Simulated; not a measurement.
# Mg2NCl: one candidate structure, part 2 of 2

Where does Mg2NCl go from the start given, ScCuS2 type (P3m1, No. 156)?

DFT PBEsol, scalar-relativistic, plane waves, PAW.

## (4) The relaxation

Input file input.yaml:

```yaml
crystal:
  lattice:
    - [3.3122269086, 0.0, 0.0]
    - [-1.6561134543, 2.868472646, 0.0]
    - [0.0, 0.0, 6.2262515318]
  atoms:
    - { symbol: Mg, position: [0.3333333333, 0.6666666667, 0.842596672] }
    - { symbol: Mg, position: [0.6666666667, 0.3333333333, 0.1643094404] }
    - { symbol: "N", position: [0.0, 0.0, 0.9880009508] }
    - { symbol: Cl, position: [0.3333333333, 0.6666666667, 0.4478929368] }
basis:
  ecutwfc: 420
kpoints:
  mp_grid: { grid: [12, 12, 6] }
hamiltonian:
  xc: pbesol
scf:
  occupations: { method: gaussian, width: 0.02 }
output:
  forces: true
  stress: true
  eigenvalues: true
relax:
  adjacent_minimum: "off"
  f_tol: 0.01
  max_steps: 80
  cell: { stress_tol: 0.05 }
```

Started as:

```
dft run input.yaml --threads 1 --pin off --max-ram 2560MiB --backend cpu --events-out ev --progress --plain --runs-dir out
```

Standard output (excerpt; [...] marks lines left out):

```text
Warning: RAYON_NUM_THREADS=1 ignored (pool sized by the plan → 1); use --threads N
[...]
Pseudopotentials: kind: paw
Pseudopotential: Mg, paw, valence charge 10, recommended cutoff 420 eV (normal), Mg.paw
Pseudopotential: N, paw, valence charge 5, recommended cutoff 420 eV (normal), N.paw
Pseudopotential: Cl, paw, valence charge 7, recommended cutoff 420 eV (normal), Cl.paw
Functional definition: PBEsol
[...]
Crystal: 4 atoms, lattice volume = 59.156 Å³
Basis set: ecut = 420 eV, 1185 PW (Γ), exchange–correlation on 48×48×90 points (8 copies of the dense FFT grid, shifted against one another)
Bands: 20, of which v1, the nominal top of the filled ones, is band 16 counted from 1 (15 counted from 0)
Symmetry: 6 space group operations
Space group: P3m1 (ITA 156), of the structure as read, at distance tolerance 3.9e-5 Å
k-points: 100 of 864 (time reversal used)
[...]
  k-point 0: bands = ["-67.2461", "-66.8990", "-34.2200", "-34.1716", "-34.1716", "-33.8943", "-33.8122", "-33.8122", "-9.4825", "-6.0592", "0.6194", "4.7376", "4.7376", "5.4147", "6.6281", "6.6281", "8.7566", "12.4228", "14.2263", "15.3333"]
[...]
--- Relaxed structure (2 steps of the walk, 2 accepted, 1 SCFs on fresh bases) ---
  F+E_penalty+E_count = -5268.17304657 eV   max|allowed force component| = 1.445e-3 eV/Å   (the final SCF, on the basis selected at the relaxed cell)
  cell:  # Å, volume = 59.1360 Å³
    - [3.3120446550422855, -5.238955705182497e-33, -6.871803653460745e-20]
    - [-1.6560223275211428, 2.868314809735087, 3.435901826730259e-20]
    - [-1.2917465863252588e-19, -1.6413456809286618e-33, 6.224848875267566]
  atoms:
    - { symbol: Mg, position: [0.3333333333333333, 0.6666666666666666, 0.8425068123179146] }
    - { symbol: Mg, position: [0.6666666666666667, 0.3333333333333333, 0.16442150926798535] }
    - { symbol: N, position: [-1.850140147867941e-17, -2.3129646347434486e-17, 0.9880175940251651] }
    - { symbol: Cl, position: [0.3333333333333333, 0.6666666666666666, 0.4478540843889351] }
```

It took 37 s on 1 thread of Arm Neoverse V1, shared host; peak memory 0.41 GiB.

Relaxation path:

```csv
step,E - E(step 1) (eV/cell),largest force component (eV/Å),pressure (GPa),volume (Å³)
1,0.0000,0.0117,-0.03,59.16
2,0.0000,0.0014,-0.01,59.14
3,0.0000,0.0014,-0.01,59.14
```

Step 1 is the start. Step 3 repeats the geometry before it on a plane-wave basis chosen anew for that cell, so its energy need not be comparable with the rows above.

|  | before | after | change |
| --- | --- | --- | --- |
| a (Å) | 3.312 | 3.312 | 0.0 % |
| b (Å) | 3.312 | 3.312 | 0.0 % |
| c (Å) | 6.226 | 6.225 | 0.0 % |
| volume (Å³/atom) | 14.79 | 14.78 | 0.0 % |
| shortest distance (Å) | 2.116 | 2.116 | 0.0 % |
| space group (0.01 Å) | P3m1 | P3m1 | same |

The run keeps the 6 symmetry operations of the start, so it could not have lowered the symmetry.

## (5) A further run, with the input changed

input.yaml, as its differences from that of step 4:

```diff
@@ -18,6 +18,7 @@
   occupations: { method: gaussian, width: 0.02 }
+  max_iter: 60
 output:
   forces: true
+  eigenvalues: true
   stress: true
-  eigenvalues: true
 relax:
@@ -27 +28,2 @@
   cell: { stress_tol: 0.05 }
+  max_displacement: 5.0
```

Started as:

```
dft run input.yaml --threads 1 --pin off --max-ram 2560MiB --backend cpu --events-out ev --progress --plain --runs-dir out
```

Standard output (excerpt; [...] marks lines left out):

```text
Warning: RAYON_NUM_THREADS=1 ignored (pool sized by the plan → 1); use --threads N
[...]
[... 5 set-up lines as earlier in the session ...]
[...]
Crystal: 4 atoms, lattice volume = 59.156 Å³
Basis set: ecut = 420 eV, 1185 PW (Γ), exchange–correlation on 48×48×90 points (8 copies of the dense FFT grid, shifted against one another)
Bands: 20, of which v1, the nominal top of the filled ones, is band 16 counted from 1 (15 counted from 0)
[... 2 set-up lines as earlier in the session ...]
k-points: 100 of 864 (time reversal used)
[...]
  k-point 0: bands = ["-67.2461", "-66.8990", "-34.2200", "-34.1716", "-34.1716", "-33.8943", "-33.8122", "-33.8122", "-9.4825", "-6.0592", "0.6194", "4.7376", "4.7376", "5.4147", "6.6281", "6.6281", "8.7566", "12.4228", "14.2263", "15.3333"]
[...]
--- Relaxed structure (2 steps of the walk, 2 accepted, 1 SCFs on fresh bases) ---
  F+E_penalty+E_count = -5268.17304657 eV   max|allowed force component| = 1.445e-3 eV/Å   (the final SCF, on the basis selected at the relaxed cell)
  cell:  # Å, volume = 59.1360 Å³
    - [3.3120446550422855, -5.238955705182497e-33, -6.871803653460745e-20]
    - [-1.6560223275211428, 2.868314809735087, 3.435901826730259e-20]
    - [-1.2917465863252588e-19, -1.6413456809286618e-33, 6.224848875267566]
  atoms:
    - { symbol: Mg, position: [0.3333333333333333, 0.6666666666666666, 0.8425068123179146] }
    - { symbol: Mg, position: [0.6666666666666667, 0.3333333333333333, 0.16442150926798535] }
    - { symbol: N, position: [-1.850140147867941e-17, -2.3129646347434486e-17, 0.9880175940251651] }
    - { symbol: Cl, position: [0.3333333333333333, 0.6666666666666666, 0.4478540843889351] }
```

It took 37 s on 1 thread of Arm Neoverse V1, shared host; peak memory 0.4 GiB.

## (6) Checking the result

The program finished normally. That alone doesn't make the input a sound one.

In the input, relax.max_displacement is 5.0. The risk: steps too long. No harm here: the energy lies within 1 meV an atom of the sound run's.

The way back: delete relax.max_displacement (the default then holds).

```csv
run,ending,energy change,pressure (GPa),gap (eV),force (eV/Å),cycles,time
step 4,converged,0,0.0,2.13,0.00,-,37 s
altered,converged,0.0 meV/atom,0.0,2.13,0.00,-,37 s
```

Energy and cycle count are those of the reference, so the change (walk settings) left the result and the number of cycles as they were.

## (7) Results

The summary covers parts 1 to 2. Changes of volume or cell count from the first structure of part 1.

Formation energies count from the elements, computed with the same settings in runs not shown here.

```
                          quantity                                                                       value
                              cell  a = 3.312 Å, b = 3.312 Å, c = 6.225 Å, α = 90.00°, β = 90.00°, γ = 120.00°
                       space group                                                              P3m1 (No. 156)
                            volume                                                               14.78 Å³/atom
                   gap on the mesh                                                                     2.13 eV
formation energy from the elements                                                              -1.222 eV/atom
```

**Reading.** The space group stayed P3m1, and from the first guess the volume went from 14.30 to 14.78 Å³/atom. With -1.22 eV/atom it lies under the elements, which doesn't yet make it stable against other compounds of them.

These are semilocal Kohn-Sham gaps, which aren't the measured quantity. Such gaps usually fall short of the measured ones. Counted by bands, a gap of 0.02 eV stays open on the mesh in one run that reads as metallic: the smearing reaches across it.
